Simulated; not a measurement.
# Tc on several prototypes: ranking of structure types by relaxed energy in Python

Wanted for Tc on several prototypes: a ranking of structure types by relaxed energy.

Computed with an electronic-structure code through its Python package. Level of theory: DFT PBEsol+D4, plane waves, PAW.

**1. Starting point**

Tc P6_3/mmc: Symmetry: P6_3/mmc, No. 194, hexagonal system. The conventional cell has a = 2.720 Å, b = 2.720 Å, c = 4.442 Å, α = 90.00°, β = 90.00°, γ = 120.00°. Around Tc (site symmetry -6m2) lie 12 Tc at 2.72 Å.

Tc Im-3m: It takes space group Im-3m (No. 229, cubic). Conventional cell: a = 3.060 Å, b = 3.060 Å, c = 3.060 Å, α = 90.00°, β = 90.00°, γ = 90.00°. Tc (site symmetry m-3m) is surrounded by 8 Tc at 2.65 Å.

Tc Pm-3m: The structure is cubic, space group Pm-3m (No. 221). The conventional cell has a = 2.510 Å, b = 2.510 Å, c = 2.510 Å, α = 90.00°, β = 90.00°, γ = 90.00°. Around Tc (site symmetry m-3m) lie 6 Tc at 2.51 Å.

Tc Fd-3m: The structure is cubic, space group Fd-3m (No. 227). The conventional cell has a = 5.300 Å, b = 5.300 Å, c = 5.300 Å, α = 90.00°, β = 90.00°, γ = 90.00°. Tc (site symmetry -43m) is surrounded by 4 Tc at 2.29 Å.

Tc Fm-3m: Symmetry: Fm-3m, No. 225, cubic system. Conventional cell: a = 3.850 Å, b = 3.850 Å, c = 3.850 Å, α = 90.00°, β = 90.00°, γ = 90.00°. Around Tc (site symmetry m-3m) lie 12 Tc at 2.72 Å.

The script holds or builds the structure itself.

**2. The code**

Input file tc.py:

```python
import csv
import warnings

import dft as az
import numpy as np
import spglib

params = {
    "xc": "PBEsol",
    "vdw": "d4",
    "kspacing": 0.16,
    "filling": "fermi_dirac",
    "smearing_width": 0.05,
}


def hcp(first, a):
    return (
        az.Lattice.from_parameters(a, a, 1.633 * a, alpha=90, beta=90, gamma=120)
        .space_group(194)
        .atom(first, (1 / 3, 2 / 3, 0.25))
    )


def bcc(first, a):
    return (
        az.Lattice.bcc(a)
        .space_group(229)
        .atom(first, (0, 0, 0))
        .primitive()
    )


def sc(first, a):
    return (
        az.Lattice.cubic(a)
        .space_group(221)
        .atom(first, (0, 0, 0))
    )


def diamond(first, a):
    return (
        az.Lattice.fcc(a)
        .space_group(227, origin_choice=1)
        .atom(first, (0, 0, 0))
        .primitive()
    )


def fcc(A, a):
    return (
        az.Lattice.fcc(a)
        .space_group(225)
        .atom(A, (0, 0, 0))
        .primitive()
    )


def compute(name, crystal):
    calc = crystal.calculation()
    calc = calc.functional(params["xc"], dispersion=params["vdw"])
    calc = calc.basis(41 * az.Ry).kpoints(spacing=params["kspacing"])
    calc = calc.occupations(params["filling"], width=params["smearing_width"])
    calc = calc.stress().band_table()
    calc = calc.relax(force_tolerance=0.02, cell=True)
    return calc.run(threads=1)


def pressure_gpa(outcome):
    return float(np.trace(outcome.report["stress_gpa"]) / 3)


def volume_per_atom(outcome):
    return abs(np.linalg.det(outcome.lattice.cell_ang)) / len(outcome.lattice.sites)


def space_group(outcome):
    sites = outcome.report["lattice"]["sites"]
    kinds = sorted({site["symbol"] for site in sites})
    cell = (outcome.lattice.cell_ang, [site["position_frac"] for site in sites], [kinds.index(site["symbol"]) for site in sites])
    return spglib.get_spacegroup(cell, symprec=0.01)

warnings.simplefilter("ignore")

phases = {}
phases["hcp"] = hcp("Tc", 2.72)
phases["bcc"] = bcc("Tc", 3.06)
phases["sc"] = sc("Tc", 2.51)
phases["diamond"] = diamond("Tc", 5.3)
phases["fcc"] = fcc("Tc", 3.85)

done = {}
for name, crystal in phases.items():
    done[name] = compute(name, crystal)
    print(f"{name}: {done[name].report['energy_sigma0_ev']:.4f} eV, {len(done[name].lattice.sites)} atoms")

energy = {name: o.report["energy_sigma0_ev"] / len(o.lattice.sites) for name, o in done.items()}
lowest = min(energy.values())
rows = [(name, len(o.lattice.sites), 1000 * (energy[name] - lowest), pressure_gpa(o), volume_per_atom(o), space_group(o)) for name, o in done.items()]
rows.sort(key=lambda row: row[2])
with open("prototypes.csv", "w", newline="") as handle:
    writer = csv.writer(handle)
    writer.writerow(["phase", "atoms", "dE (meV/atom)", "P (GPa)", "V (A^3/atom)", "space group"])
    writer.writerows([round(v, 4) if isinstance(v, float) else v for v in row] for row in rows)
print(open("prototypes.csv").read())
```

**3. The input behind the calls**

The package turns the script's settings into the engine's input (first run):

```yaml
crystal:
  lattice:
    a: 2.72
    b: 2.72
    c: 4.44176
    alpha: 90.0
    beta: 90.0
    gamma: 120.0
  space_group: 194
  atoms:
    - { symbol: Tc, position: [0.3333333333333333, 0.6666666666666666, 0.25] }
basis:
  ecutwfc: 557.833418042754
kpoints:
  mp_grid:
    kspacing: 0.16
hamiltonian:
  xc: pbesol
  dispersion: d4
scf:
  occupations:
    method: fermi_dirac
    width: 0.05
relax:
  f_tol: 0.02
  cell: {}
output:
  stress: true
  eigenvalues: true
```

**4. Running it**

Launch:

```sh
$ python tc.py
```

What it wrote:

```text
hcp: -10676.0954 eV, 2 atoms
bcc: -5337.7757 eV, 1 atoms
sc: -5336.8970 eV, 1 atoms
diamond: -10673.3663 eV, 2 atoms
fcc: -5337.9714 eV, 1 atoms
phase,atoms,dE (meV/atom),P (GPa),V (A^3/atom),space group
hcp,2,0.0,0.0055,13.8488,P6_3/mmc (194)
fcc,1,76.2995,0.0228,13.9145,Fm-3m (225)
bcc,1,271.9853,0.0067,14.0132,Im-3m (229)
sc,1,1150.7285,-0.0029,15.488,Pm-3m (221)
diamond,2,1364.5546,0.0131,20.0129,Fd-3m (227)
```

Run time: 1.7 min. Hardware: 1 thread of Arm Neoverse V2, shared host; peak memory 0.53 GiB.

**5. The engine's runs**

From the records of these 5 runs:

```csv
run,system,space group at the end,energy from run 1 (meV/atom),final volume (Å³/atom),pressure (GPa),SCF cycles in all,CPU time (s)
1,Tc (2 atoms),P6_3/mmc,0.00,13.85,0.01,39,38
2,Tc (1 atom),Im-3m,271.99,14.01,0.01,23,16
3,Tc (1 atom),Pm-3m,1150.73,15.49,0.00,20,11
4,Tc (2 atoms),Fd-3m,1364.55,20.01,0.01,34,22
5,Tc (1 atom),Fm-3m,76.30,13.91,0.02,22,14
```

Energies are extrapolated to zero smearing width, as in the script. 

**6. Path of the relaxation of run 3**

Step by step:

| step | energy from step 1 (eV/cell) | largest force component (eV/Å) | pressure (GPa) | volume (Å³) |
| --- | --- | --- | --- | --- |
| 1 | 0.0000 | 0.0000 | -5.03 | 15.81 |
| 2 | -0.0024 | 0.0000 | 3.93 | 15.26 |
| 3 | -0.0052 | 0.0000 | -0.14 | 15.50 |
| 4 | -0.0052 | 0.0000 | 0.00 | 15.49 |
| 5 | -0.0052 | 0.0000 | 0.00 | 15.49 |

Step 1 is the start. Step 5 repeats the geometry before it on a plane-wave basis chosen anew for that cell, so its energy need not be comparable with the rows above.

|  | before | after | change |
| --- | --- | --- | --- |
| a (Å) | 2.510 | 2.493 | -0.7 % |
| b (Å) | 2.510 | 2.493 | -0.7 % |
| c (Å) | 2.510 | 2.493 | -0.7 % |
| volume (Å³/atom) | 15.81 | 15.49 | -2.1 % |
| shortest distance (Å) | 2.510 | 2.493 | -0.7 % |
| space group (0.01 Å) | Pm-3m | Pm-3m | same |

The run keeps the 48 symmetry operations of the start, so it could not have lowered the symmetry.

**7. The relaxation of run 5, step by step**

Relaxation path:

```
step  energy from step 1 (eV/cell)  largest force component (eV/Å)  pressure (GPa)  volume (Å³)
   1                        0.0000                          0.0000           -7.89        14.27
   2                        0.0110                          0.0000           13.19        13.42
   3                       -0.0088                          0.0000           -0.50        13.94
   4                       -0.0089                          0.0000            0.02        13.91
   5                       -0.0088                          0.0000            0.02        13.91
```

Step 1 is the start. Step 5 repeats the geometry before it on a plane-wave basis chosen anew for that cell, so its energy need not be comparable with the rows above. Step 2 was tried and not accepted.

Lengths and angles in the start's conventional setting:

|  | before | after | change |
| --- | --- | --- | --- |
| a (Å) | 3.850 | 3.818 | -0.8 % |
| b (Å) | 3.850 | 3.818 | -0.8 % |
| c (Å) | 3.850 | 3.818 | -0.8 % |
| volume (Å³/atom) | 14.27 | 13.91 | -2.5 % |
| shortest distance (Å) | 2.722 | 2.700 | -0.8 % |
| space group (0.01 Å) | Fm-3m | Fm-3m | same |

The run keeps the 48 symmetry operations of the start, so it could not have lowered the symmetry.

**8. Summary of results**

```
        quantity             value
   runs compared                 5
          lowest  run 1 (P6_3/mmc)
next above it by     76.3 meV/atom
```

What this shows: By space group at the end of each run: P6_3/mmc (+0 meV an atom, 13.8 Å³), Fm-3m (+76 meV an atom, 13.9 Å³), Im-3m (+272 meV an atom, 14.0 Å³), Pm-3m (+1151 meV an atom, 15.5 Å³) and Fd-3m (+1365 meV an atom, 20.0 Å³). In run 3, over 3 moves the cell shrank by 2.1 % in volume, and the space group stayed Pm-3m. In run 5, over 2 moves the cell shrank by 2.5 % in volume, and the space group stayed Fm-3m. No spin polarisation was allowed. Pressure is positive in compression. The cells are built on prototypes, so they need not be phases found in nature. Rows bear the name of their start, and a relaxation keeps or raises the symmetry. Differences under 10 to 15 meV an atom lie within the error of mesh and functional.
